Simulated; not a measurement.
# Al2C: a trial structure relaxed, part 2 of 2

Where does Al2C go from the start given, MoSi2 (C11b) type (I4/mmm, No. 139)?

DFT PBE, scalar-relativistic, plane waves, PAW. Earlier steps stand in the parts before.

## (4) The relaxation (candidate A)

input.yaml reads:

```yaml
crystal:
  lattice:
    - [-1.3537096889, 1.3537096889, 4.8194529902]
    - [1.3537096889, -1.3537096889, 4.8194529902]
    - [1.3537096889, 1.3537096889, -4.8194529902]
  atoms:
    - { symbol: Al, position: [0.6373342311, 0.6373342311, 0.0] }
    - { symbol: Al, position: [0.3626657689, 0.3626657689, 0.0] }
    - { symbol: C, position: [0.0, 0.0, 0.0] }
basis:
  ecutwfc: 420
kpoints:
  mp_grid: { grid: [24, 24, 24] }
hamiltonian:
  xc: pbe
scf:
  occupations: { method: gaussian, width: 0.1 }
output:
  forces: true
  stress: true
  eigenvalues: true
relax:
  adjacent_minimum: "off"
  f_tol: 0.01
  max_steps: 80
  cell: { stress_tol: 0.05 }
```

Launch:

```sh
$ dft run input.yaml --threads 1 --pin off --max-ram 2560MiB --backend cpu --events-out ev --progress --plain --runs-dir out
```

Output:

```text
Warning: RAYON_NUM_THREADS=1 ignored (pool sized by the plan → 1); use --threads N
basis.fft_grid_basis auto: the FFT boxes are laid along the combinations [[1, 0, 1], [0, 1, 1], [0, 0, 1]] of the cell's own vectors, 2.707, 2.707 and 5.186 Å long. The dense box has 20×20×36 points. Along the cell's own vectors, as sized, it would have 36×36×36, 3.24 times as many. Of the 16 symmetry operations that the crystal satisfies within crystal.symmetry.tolerance (time reversal apart; of a slab, those that keep its plane) the dense box along the cell's own vectors carries 16, and the one as laid loses 12 of those. basis.fft_grid_basis: typed keeps the cell's own vectors: state it where this run's energies or levels are differenced outside the engine with another run's, or held beside a run that keeps those vectors.
Engine: dft, aarch64-unknown-linux-gnu
Pseudopotentials: kind: paw
Pseudopotential: Al, paw, valence charge 3, recommended cutoff 420 eV (normal), Al.paw
Pseudopotential: C, paw, valence charge 4, recommended cutoff 420 eV (normal), C.paw
Functional definition: PBE
  parameter kappa = 0.804
  parameter beta = 0.06672455060314922
  exchange = pbe_x(kappa = kappa, mu = beta*pi^2/3)
  correlation = pbe_c(beta = beta)
Crystal: 3 atoms, lattice volume = 35.327 Å³
Basis set: ecut = 420 eV, 701 PW (Γ), FFT grids on a1+a3, a2+a3, a3, exchange–correlation on 40×40×72 points (8 copies of the dense FFT grid, shifted against one another)
Bands: 9, of which v1, the nominal top of the filled ones, is band 5 counted from 1 (4 counted from 0)
Symmetry: 16 space group operations
Space group: I4/mmm (ITA 139), of the structure as read, at distance tolerance 3.3e-5 Å
k-points: 1063 of 13824
Non-local potential: Al, projectors of the file, l = 0: 2, l = 1: 2, l = 2: 1
Non-local potential: C, projectors of the file, l = 0: 2, l = 1: 2, l = 2: 1
PAW form: soft (Blöchl's): semilocal exchange-correlation on the pseudo side does not see the compensation charge
PAW one-centre angular grid: Al, 110 points (default); XC on 64 Gauss nodes
PAW one-centre angular grid: C, 110 points (default); XC on 64 Gauss nodes
Initial density: superposition of atomic densities (neutral atoms: chi_scale 0, normalization atom), corrected by the library's trained network
Initial wavefunctions: pseudopotential atomic-orbital guess
Functional: x = pbe(κ = 0.804, μ = 0.2195149727645171), c = pbe(β = 0.06672455060314922)
SCF iter   1: F=—  HF=-1323.558003 eV  |F-HF|=—  |Δ(HF+E_count)|=         —  Δρ=9.99e-3  dr2=4.40e-2  ethr=1.77e-3  ⟨swp⟩=5.4  Hψ=68441  notcnv=0
preconditioner: auto → none  [metal: Δε(μ)=0.001 eV  Ē_g=9.677 eV  σ=0.100 eV  W_gap=0.01  n_scr=2 (ndim 8)  ℏωp=19.8 eV  f_vac=0.000  D(μ)=1.13/eV (n_scr^D=2)  sad-step TF]
SCF iter   2: F=—  HF=-1323.553496 eV  |F-HF|=—  |Δ(HF+E_count)|=   4.51e-3  Δρ=6.04e-3  dr2=2.10e-2  ethr=4.40e-4  ⟨swp⟩=1.0  Hψ=18072  notcnv=0
SCF iter   3: F=—  HF=-1323.549628 eV  |F-HF|=—  |Δ(HF+E_count)|=   3.87e-3  Δρ=6.28e-4  dr2=2.14e-4  ethr=2.10e-4  ⟨swp⟩=1.8  Hψ=12122  notcnv=0
SCF iter   4: F=—  HF=-1323.549613 eV  |F-HF|=—  |Δ(HF+E_count)|=   1.55e-5  Δρ=1.22e-4  dr2=3.55e-6  ethr=2.14e-6  ⟨swp⟩=2.3  Hψ=13248  notcnv=0
SCF iter   5: F=—  HF=-1323.549590 eV  |F-HF|=—  |Δ(HF+E_count)|=   2.26e-5  Δρ=3.42e-5  dr2=7.69e-7  ethr=3.55e-8  ⟨swp⟩=2.6  Hψ=14684  notcnv=0
SCF iter   6: F=-1323.549590 eV  HF=-1323.549590 eV  |F-HF|=1.42e-8  |Δ(HF+E_count)|=   9.68e-8  Δρ=7.04e-6  dr2=2.58e-8  ethr=1.00e-9  ⟨swp⟩=3.4  Hψ=37025  notcnv=0
SCF 1 converged in 6 iterations: F = -1323.549590 eV  dr2 = 2.58e-8
relax step   1: F+E_penalty+E_count = -1323.54958975 eV  Δ(F+E_penalty+E_count) = +0.000e0 eV  max|allowed force component| = 2.540e-1 eV/Å  Δτ_max = 0.0000 Å  P = +0.043 GPa  Ω = 35.327 Å³  (6 SCF iters, dr2 threshold 1.00e-7 eV, accepted)
Crystal: 3 atoms, lattice volume = 35.581 Å³
Initial density: handed on by an earlier stage of this run
Initial wavefunctions: those handed on with the density
iter 1 solved again at ethr=1.42e-4 eV; its pass at ethr=3.10e-3 eV (dr2=1.42e-2 eV) is discarded
SCF iter   1: F=—  HF=-1323.557054 eV  |F-HF|=—  |Δ(HF+E_count)|=         —  Δρ=3.40e-3  dr2=1.42e-2  ethr=1.42e-4  ⟨swp⟩=1.0  Hψ=73506  notcnv=0
preconditioner: auto → none  [metal: Δε(μ)=0.001 eV  Ē_g=9.674 eV  σ=0.100 eV  W_gap=0.01  n_scr=2 (ndim 8)  ℏωp=19.7 eV  f_vac=0.000  D(μ)=1.37/eV (n_scr^D=12)]
SCF iter   2: F=—  HF=-1323.554728 eV  |F-HF|=—  |Δ(HF+E_count)|=   2.33e-3  Δρ=8.00e-4  dr2=8.50e-4  ethr=1.42e-4  ⟨swp⟩=1.9  Hψ=12297  notcnv=0
SCF iter   3: F=—  HF=-1323.554514 eV  |F-HF|=—  |Δ(HF+E_count)|=   2.15e-4  Δρ=3.54e-4  dr2=4.34e-5  ethr=8.50e-6  ⟨swp⟩=2.1  Hψ=13391  notcnv=0
SCF iter   4: F=—  HF=-1323.554497 eV  |F-HF|=—  |Δ(HF+E_count)|=   1.67e-5  Δρ=6.35e-5  dr2=1.55e-6  ethr=4.34e-7  ⟨swp⟩=1.9  Hψ=13321  notcnv=0
iter 5 did not close the SCF: its close was put off for the readings that it lacked (scf_convergence_deferred on its scf_iter line)
SCF iter   5: F=-1323.554497 eV  HF=-1323.554497 eV  |F-HF|=1.90e-8  |Δ(HF+E_count)|=   8.10e-8  Δρ=5.68e-6  dr2=2.51e-8  ethr=1.55e-8  ⟨swp⟩=1.8  Hψ=12444  notcnv=0
SCF iter   6: F=-1323.554497 eV  HF=-1323.554497 eV  |F-HF|=3.54e-10  |Δ(HF+E_count)|=   1.80e-9  Δρ=8.09e-7  dr2=4.62e-10  ethr=2.51e-10  ⟨swp⟩=1.9  Hψ=28901  notcnv=0
the search or the solves at the SCF's close seem to have found levels that the self-consistency loop had missed (the run counts 3). By its estimate they hold under 1e-12 electrons; where the run keeps them, the occupations were computed again with them
SCF 2 converged in 6 iterations: F = -1323.554497 eV  dr2 = 4.62e-10
relax step   2: F+E_penalty+E_count = -1323.55449722 eV  Δ(F+E_penalty+E_count) = -4.907e-3 eV  max|allowed force component| = 2.178e-2 eV/Å  Δτ_max = 0.0160 Å  P = -0.480 GPa  Ω = 35.581 Å³  energy of the carried Pulay correction = -2.931e-4 eV  (6 SCF iters, dr2 threshold 3.00e-7 eV, accepted)
Crystal: 3 atoms, lattice volume = 35.531 Å³
iter 1 solved again at ethr=3.39e-6 eV; its pass at ethr=3.10e-3 eV (dr2=3.39e-4 eV) is discarded
SCF iter   1: F=—  HF=-1323.555033 eV  |F-HF|=—  |Δ(HF+E_count)|=         —  Δρ=7.21e-4  dr2=3.52e-4  ethr=3.39e-6  ⟨swp⟩=1.7  Hψ=72353  notcnv=0
preconditioner: auto → none  [metal: Δε(μ)=0.009 eV  Ē_g=9.682 eV  σ=0.100 eV  W_gap=0.05  n_scr=2 (ndim 8)  ℏωp=19.7 eV  f_vac=0.000  D(μ)=1.20/eV (n_scr^D=10)]
SCF iter   2: F=—  HF=-1323.554977 eV  |F-HF|=—  |Δ(HF+E_count)|=   5.65e-5  Δρ=2.05e-4  dr2=1.73e-5  ethr=3.39e-6  ⟨swp⟩=1.3  Hψ=10824  notcnv=0
SCF iter   3: F=—  HF=-1323.554963 eV  |F-HF|=—  |Δ(HF+E_count)|=   1.34e-5  Δρ=8.08e-5  dr2=5.29e-6  ethr=1.73e-7  ⟨swp⟩=2.4  Hψ=14540  notcnv=0
iter 4 did not close the SCF: its close was put off for the readings that it lacked (scf_convergence_deferred on its scf_iter line)
SCF iter   4: F=-1323.554963 eV  HF=-1323.554963 eV  |F-HF|=2.85e-8  |Δ(HF+E_count)|=   7.93e-7  Δρ=1.55e-5  dr2=3.02e-8  ethr=5.29e-8  ⟨swp⟩=1.6  Hψ=11614  notcnv=0
iter 5 did not close the SCF: its close was put off for the readings that it lacked (scf_convergence_deferred on its scf_iter line)
SCF iter   5: F=-1323.554963 eV  HF=-1323.554963 eV  |F-HF|=9.23e-11  |Δ(HF+E_count)|=   3.13e-8  Δρ=8.63e-7  dr2=2.51e-10  ethr=3.02e-10  ⟨swp⟩=2.5  Hψ=14825  notcnv=0
SCF iter   6: F=-1323.554963 eV  HF=-1323.554963 eV  |F-HF|=2.27e-12  |Δ(HF+E_count)|=  4.57e-11  Δρ=1.19e-7  dr2=1.63e-12  ethr=2.51e-12  ⟨swp⟩=1.0  Hψ=27749  notcnv=0
SCF 3 converged in 6 iterations: F = -1323.554963 eV  dr2 = 1.63e-12
relax step   3: F+E_penalty+E_count = -1323.55496266 eV  Δ(F+E_penalty+E_count) = -4.654e-4 eV  max|allowed force component| = 1.316e-2 eV/Å  Δτ_max = 0.0036 Å  P = -0.162 GPa  Ω = 35.531 Å³  energy of the carried Pulay correction = -2.346e-4 eV  (6 SCF iters, dr2 threshold 3.00e-7 eV, accepted)
Crystal: 3 atoms, lattice volume = 35.472 Å³
iter 1 solved again at ethr=5.49e-7 eV; its pass at ethr=3.10e-3 eV (dr2=5.49e-5 eV) is discarded
SCF iter   1: F=—  HF=-1323.555161 eV  |F-HF|=—  |Δ(HF+E_count)|=         —  Δρ=2.24e-4  dr2=5.49e-5  ethr=5.49e-7  ⟨swp⟩=1.3  Hψ=69902  notcnv=0
preconditioner: auto → none  [metal: Δε(μ)=0.004 eV  Ē_g=9.687 eV  σ=0.100 eV  W_gap=0.03  n_scr=2 (ndim 8)  ℏωp=19.7 eV  f_vac=0.000  D(μ)=1.16/eV (n_scr^D=10)]
SCF iter   2: F=—  HF=-1323.555139 eV  |F-HF|=—  |Δ(HF+E_count)|=   2.12e-5  Δρ=6.06e-5  dr2=3.49e-6  ethr=5.49e-7  ⟨swp⟩=2.1  Hψ=12441  notcnv=0
SCF iter   3: F=—  HF=-1323.555139 eV  |F-HF|=—  |Δ(HF+E_count)|=   8.41e-7  Δρ=3.26e-5  dr2=3.06e-7  ethr=3.49e-8  ⟨swp⟩=2.0  Hψ=13016  notcnv=0
iter 4 did not close the SCF: its close was put off for the readings that it lacked (scf_convergence_deferred on its scf_iter line)
SCF iter   4: F=-1323.555138 eV  HF=-1323.555138 eV  |F-HF|=1.37e-9  |Δ(HF+E_count)|=   8.73e-8  Δρ=4.03e-6  dr2=4.12e-9  ethr=3.06e-9  ⟨swp⟩=1.1  Hψ=9759  notcnv=0
iter 5 did not close the SCF: its close was put off for the readings that it lacked (scf_convergence_deferred on its scf_iter line)
SCF iter   5: F=-1323.555138 eV  HF=-1323.555138 eV  |F-HF|=1.89e-11  |Δ(HF+E_count)|=  7.49e-10  Δρ=4.84e-7  dr2=3.26e-11  ethr=4.12e-11  ⟨swp⟩=2.3  Hψ=14645  notcnv=0
SCF iter   6: F=-1323.555138 eV  HF=-1323.555138 eV  |F-HF|=9.09e-13  |Δ(HF+E_count)|=  2.09e-11  Δρ=5.74e-8  dr2=1.35e-12  ethr=1.00e-12  ⟨swp⟩=1.0  Hψ=23443  notcnv=0
SCF 4 converged in 6 iterations: F = -1323.555138 eV  dr2 = 1.35e-12
relax step   4: F+E_penalty+E_count = -1323.55513842 eV  Δ(F+E_penalty+E_count) = -1.758e-4 eV  max|allowed force component| = 1.980e-3 eV/Å  Δτ_max = 0.0020 Å  P = -0.018 GPa  Ω = 35.472 Å³  energy of the carried Pulay correction = -1.669e-4 eV  (6 SCF iters, dr2 threshold 3.00e-7 eV, accepted)
Initial wavefunctions: pseudopotential atomic-orbital guess (no wavefunctions were taken with the density)
iter 1 solved again at ethr=8.20e-9 eV; its pass at ethr=3.10e-3 eV (dr2=8.20e-7 eV) is discarded
SCF iter   1: F=—  HF=-1323.555315 eV  |F-HF|=—  |Δ(HF+E_count)|=         —  Δρ=1.52e-5  dr2=1.37e-8  ethr=8.20e-9  ⟨swp⟩=3.1  Hψ=95820  notcnv=0
preconditioner: auto → none  [metal: Δε(μ)=0.004 eV  Ē_g=9.688 eV  σ=0.100 eV  W_gap=0.02  n_scr=2 (ndim 8)  ℏωp=19.7 eV  f_vac=0.000  D(μ)=1.17/eV (n_scr^D=10)]
SCF iter   2: F=—  HF=-1323.555304 eV  |F-HF|=—  |Δ(HF+E_count)|=   1.09e-5  Δρ=7.76e-6  dr2=3.25e-9  ethr=1.37e-10  ⟨swp⟩=2.0  Hψ=14928  notcnv=0
SCF iter   3: F=—  HF=-1323.555304 eV  |F-HF|=—  |Δ(HF+E_count)|=   1.25e-8  Δρ=2.97e-6  dr2=9.18e-10  ethr=3.25e-11  ⟨swp⟩=2.5  Hψ=14715  notcnv=0
SCF iter   4: F=—  HF=-1323.555304 eV  |F-HF|=—  |Δ(HF+E_count)|=   2.14e-9  Δρ=3.48e-7  dr2=3.58e-11  ethr=9.18e-12  ⟨swp⟩=2.5  Hψ=14883  notcnv=0
iter 5 did not close the SCF: its close was put off for the readings that it lacked (scf_convergence_deferred on its scf_iter line)
SCF iter   5: F=-1323.555304 eV  HF=-1323.555304 eV  |F-HF|=2.27e-12  |Δ(HF+E_count)|=  4.55e-12  Δρ=1.05e-7  dr2=1.40e-12  ethr=1.00e-12  ⟨swp⟩=1.9  Hψ=13259  notcnv=0
SCF iter   6: F=-1323.555304 eV  HF=-1323.555304 eV  |F-HF|=0.00e0  |Δ(HF+E_count)|=  2.73e-12  Δρ=1.51e-8  dr2=2.39e-14  ethr=1.00e-12  ⟨swp⟩=3.0  Hψ=33561  notcnv=0
SCF 5 converged in 6 iterations: F = -1323.555304 eV  dr2 = 2.39e-14
relax step   5: F+E_penalty+E_count = -1323.55530370 eV  Δ(F+E_penalty+E_count) = -1.653e-4 eV  max|allowed force component| = 1.972e-3 eV/Å  Δτ_max = 0.0000 Å  P = -0.013 GPa  Ω = 35.472 Å³  stress off target by 2.99e-2 GPa  SCF on the basis re-selected at this cell (its energy is not comparable with the rows above)  (6 SCF iters)
basis re-selected at this cell: Δ(F+E_penalty+E_count) = -1.653e-4 eV, ΔP = +0.005 GPa vs the last step (what re-selecting the basis moved, of the pressure what is left beyond the Pulay correction that the steps carried, after the strain that the cell walked since its last selection, with what the two solves' SCF thresholds leave and, on support functions, any second-order correction that the steps lacked; it is no measure of the basis error at this ecutwfc). This SCF's stress stands 2.99e-2 GPa from its target on what of the cell is left free (relax.cell.stress_tol is 5.00e-2 GPa) and its largest allowed force component is 1.97e-3 eV/Å (relax.f_tol is 1.00e-2 eV/Å): within both
SCF converged after 6 iterations
Free energy (F): -1323.555304 eV
Harris-Foulkes:  -1323.555304 eV  (|F-HF|=0.00e0)
Internal energy: -1323.549458 eV  (E = F + TS)
E sigma→0 (E₀):  -1323.552381 eV
Entropy (-TS):   -0.005846 eV (-1.949 meV/atom)
Fermi energy:    9.512719 eV
--- Per-component energies (eV) ---
  E_band       = 39.694207
  E_kinetic    = 133.391322
  E_local      = -93.046448  (includes V_loc(G=0)·N_el)
  E_nonlocal   = 47.240104
  E_hartree    = 41.569612
  E_xc         = -128.224271
  E_vxc        = -118.459815  (∫ρ·V_xc dr)
  E_paw        = -1032.785664  (= ΣΔE_a)
  E_vpaw       = -12.570183  (= ΣTr[D̂ρ^β])
  E_aug_tail   = 0.000002  (compensation charges beyond the density's cutoff)
  E_ewald      = -291.694116
  E_smearing   = -0.005846  (= −TS)
  E_closure    = 0.000000  (closes the sum)
  Σ components = -1323.555304   (vs F -1323.555304, Δ=0.00e0)
--- Forces (eV/Å), atoms counted from 1 ---
  atom   1  Al     0.00000000    -0.00000000    -0.00197182
  atom   2  Al     0.00000000     0.00000000     0.00197182
  atom   3  C     -0.00000000     0.00000000     0.00000000
  max |Σ_I F_I| component: 1.39e-17 eV/Å
--- Stress (GPa, compression-positive) ---
       -0.004923       0.000000      -0.000000
        0.000000      -0.004923      -0.000000
        0.000000      -0.000000      -0.029918
  P = ⅓ Tr σ = -0.0133 GPa (-0.133 kbar)
--- Band table (eV; the first three rows and the last of 1063) ---
  k-point 0: bands = ["-5.0643", "2.3100", "2.3643", "9.8482", "9.8482", "14.7403", "15.7060", "16.9438", "17.2209"]
  k-point 1: bands = ["-5.0038", "2.3719", "2.4260", "9.6079", "9.6394", "15.0211", "15.5843", "16.1590", "17.1653"]
  k-point 2: bands = ["-4.8226", "2.5570", "2.6100", "9.0221", "9.0981", "14.8655", "15.1838", "15.7058", "17.4478"]
  k-point 1062: bands = ["-4.6946", "-0.7529", "7.8936", "9.7977", "9.7977", "10.5593", "14.7092", "15.5643", "19.3748"]
--- Relaxed structure (4 steps of the walk, 4 accepted, 1 SCFs on fresh bases) ---
  F+E_penalty+E_count = -1323.55530370 eV   max|allowed force component| = 1.972e-3 eV/Å   (the final SCF, on the basis selected at the relaxed cell)
  cell:  # Å, volume = 35.4717 Å³
    - [-1.3580590036926876, 1.3580590036926876, 4.808230729903871]
    - [1.3580590036926876, -1.3580590036926876, 4.808230729903871]
    - [1.3580590036926876, 1.3580590036926876, -4.808230729903871]
  atoms:
    - { symbol: Al, position: [0.635508969946796, 0.635508969946796, -1.0135049482808749e-35] }
    - { symbol: Al, position: [0.3644910300532041, 0.3644910300532041, -8.899944791806687e-36] }
    - { symbol: C, position: [-5.999033083575523e-20, -5.99903308357552e-20, 2.4730619412661826e-35] }
```

It took 3.8 min on 1 thread of Arm Neoverse N1, shared host; peak memory 0.67 GiB.

The steps of the relaxation:

```csv
step,energy from step 1 (eV/cell),largest force component (eV/Å),pressure (GPa),volume (Å³)
1,0.0000,0.2540,0.04,35.33
2,-0.0049,0.0218,-0.48,35.58
3,-0.0054,0.0132,-0.16,35.53
4,-0.0055,0.0020,-0.02,35.47
5,-0.0057,0.0020,-0.01,35.47
```

Step 1 is the start. Step 5 repeats the geometry before it on a plane-wave basis chosen anew for that cell, so its energy need not be comparable with the rows above.

Lengths and angles in the start's conventional setting:

|  | before | after | change |
| --- | --- | --- | --- |
| a (Å) | 2.707 | 2.716 | +0.3 % |
| b (Å) | 2.707 | 2.716 | +0.3 % |
| c (Å) | 9.639 | 9.616 | -0.2 % |
| volume (Å³/atom) | 11.78 | 11.82 | +0.4 % |
| shortest distance (Å) | 2.328 | 2.321 | -0.3 % |
| space group (0.01 Å) | I4/mmm | I4/mmm | same |

Forces and stress were held to the start's 16 operations: a distortion of lower symmetry was not tested.

## (5) Variant: ecutwfc 600 eV, pseudopotentials.kind nc, occupations.method methfessel_paxton, occupations.width 0.025

input.yaml reads:

```yaml
crystal:
  lattice:
    - [-1.3580590037, 1.3580590037, 4.8082307299]
    - [1.3580590037, -1.3580590037, 4.8082307299]
    - [1.3580590037, 1.3580590037, -4.8082307299]
  atoms:
    - { symbol: Al, position: [0.6355089699, 0.6355089699, 0.0] }
    - { symbol: Al, position: [0.3644910301, 0.3644910301, 0.0] }
    - { symbol: C, position: [0.0, 0.0, 0.0] }
basis:
  ecutwfc: "600 eV"
kpoints:
  mp_grid: { grid: [24, 24, 24] }
hamiltonian:
  xc: pbe
  pseudopotentials: { kind: nc }
scf:
  occupations: { method: methfessel_paxton, width: 0.025 }
output:
  forces: true
  eigenvalues: true
  stress: true
```

Launch:

```sh
$ dft run input.yaml --threads 1 --pin off --max-ram 2560MiB --backend cpu --events-out ev --progress --plain --runs-dir out
```

Output, cut to the lines that bear on the results:

```text
Warning: basis.ecutwfc = 600 eV is below the records' recommended 1115.666836 eV, and the density's cutoff is lower with it unless basis.ecutrho_ratio is high enough to keep the records' density cutoff: compare with a run at a higher cutoff
Warning: RAYON_NUM_THREADS=1 ignored (pool sized by the plan → 1); use --threads N
[...]
Pseudopotentials: kind: nc
Pseudopotential: Al, nc, valence charge 3, recommended cutoff 544.227725 eV (normal), Al.nc.paw
Pseudopotential: C, nc, valence charge 4, recommended cutoff 1115.666836 eV (normal), C.nc.paw
[... 1 set-up line as earlier in the session ...]
[...]
Crystal: 3 atoms, lattice volume = 35.472 Å³
Basis set: ecut = 600 eV, 1191 PW (Γ), FFT grids on a1+a3, a2+a3, a3, exchange–correlation on 48×48×90 points (8 copies of the dense FFT grid, shifted against one another)
Bands: 9, of which v1, the nominal top of the filled ones, is band 5 counted from 1 (4 counted from 0)
[... 2 set-up lines as earlier in the session ...]
[...]
SCF iter   8: F=-495.890300 eV  HF=-495.890300 eV  |F-HF|=3.60e-9  |Δ(HF+E_count)|=   6.05e-8  S|Δr|=    0.00e0  Δρ=2.43e-6  dr2=4.52e-9  ethr=1.00e-9  ⟨swp⟩=7.2  Hψ=51709  notcnv=0
[...]
SCF converged after 8 iterations
Stability not checked: this state was not tested for a lower state beside it, because cold or Methfessel-Paxton smearing, or corrected tetrahedra, fill the levels in a way that the test cannot read (fill_not_monotonic; see scf.lower_state_search)
Free energy (F): -495.890300 eV
[...]
E sigma→0 (E₀):  -495.890299 eV
Entropy (-TS):   -0.000006 eV (-0.002 meV/atom)
Fermi energy:    9.525238 eV
[...]
--- Forces (eV/Å), atoms counted from 1 ---
  atom   1  Al     0.00000000     0.00000000     0.07455907
  atom   2  Al    -0.00000000     0.00000000    -0.07455907
  atom   3  C      0.00000000     0.00000000     0.00000000
[...]
--- Stress (GPa, compression-positive) ---
        0.243278       0.000000       0.000000
        0.000000       0.243278       0.000000
        0.000000      -0.000000       0.721857
  P = ⅓ Tr σ = 0.4028 GPa (4.028 kbar)
--- Band table (eV; the first three rows and the last of 1063) ---
  k-point 0: bands = ["-5.1279", "2.3009", "2.3570", "9.8583", "9.8583", "14.6896", "15.7553", "16.9595", "17.2780"]
[...]
```

Wall time 71 s (1 thread of Arm Neoverse N1, shared host); peak memory 0.62 GiB.

```
    run     ending   energy change  pressure (GPa)  gap (eV)  force (eV/Å)  cycles     time
 step 4  converged               -             0.0      0.00          0.00       -  3.8 min
variant  converged  not comparable             0.4      0.00          0.07       8     71 s
```

After a change of potentials the difference of the totals has no physical meaning; the pressure goes from 0.0 to 0.4 GPa and the largest force goes from 0.00 to 0.07 eV/Å. The cutoff and smearing changed too. The cutoff is under what these potentials recommend, as the log warns, so basis error is mixed in.

## (6) Ranking

What follows sums up all 2 parts.

Formation energies count from the elements, computed with the same settings in runs not shown here.

Rows marked E are candidates relaxed earlier by the same steps.

| candidate | start | space group at the end | atoms | volume (Å³/atom) | energy above the lowest (meV/atom) | gap on the mesh (eV) | formation energy (eV/atom) |
| --- | --- | --- | --- | --- | --- | --- | --- |
| E1 | Fe2P type (P-62m, No. 189) | P-62m | 9 | 13.52 | 0.0 | 0.00 | +0.695 |
| A | MoSi2 (C11b) type (I4/mmm, No. 139) | I4/mmm | 3 | 11.82 | 105.1 | 0.00 | +0.800 |
| E2 | CaC2 type (I4/mmm, No. 139) | I4/mmm | 3 | 11.82 | 105.1 | 0.00 | +0.800 |

In words: E1 (P-62m) is lowest, 105 meV/atom under A. The ranking holds among these candidates alone. The lowest formation energy here, +0.69 eV/atom, is positive, so the elements lie lower than the structures tried; another structure of the compound can lie lower.
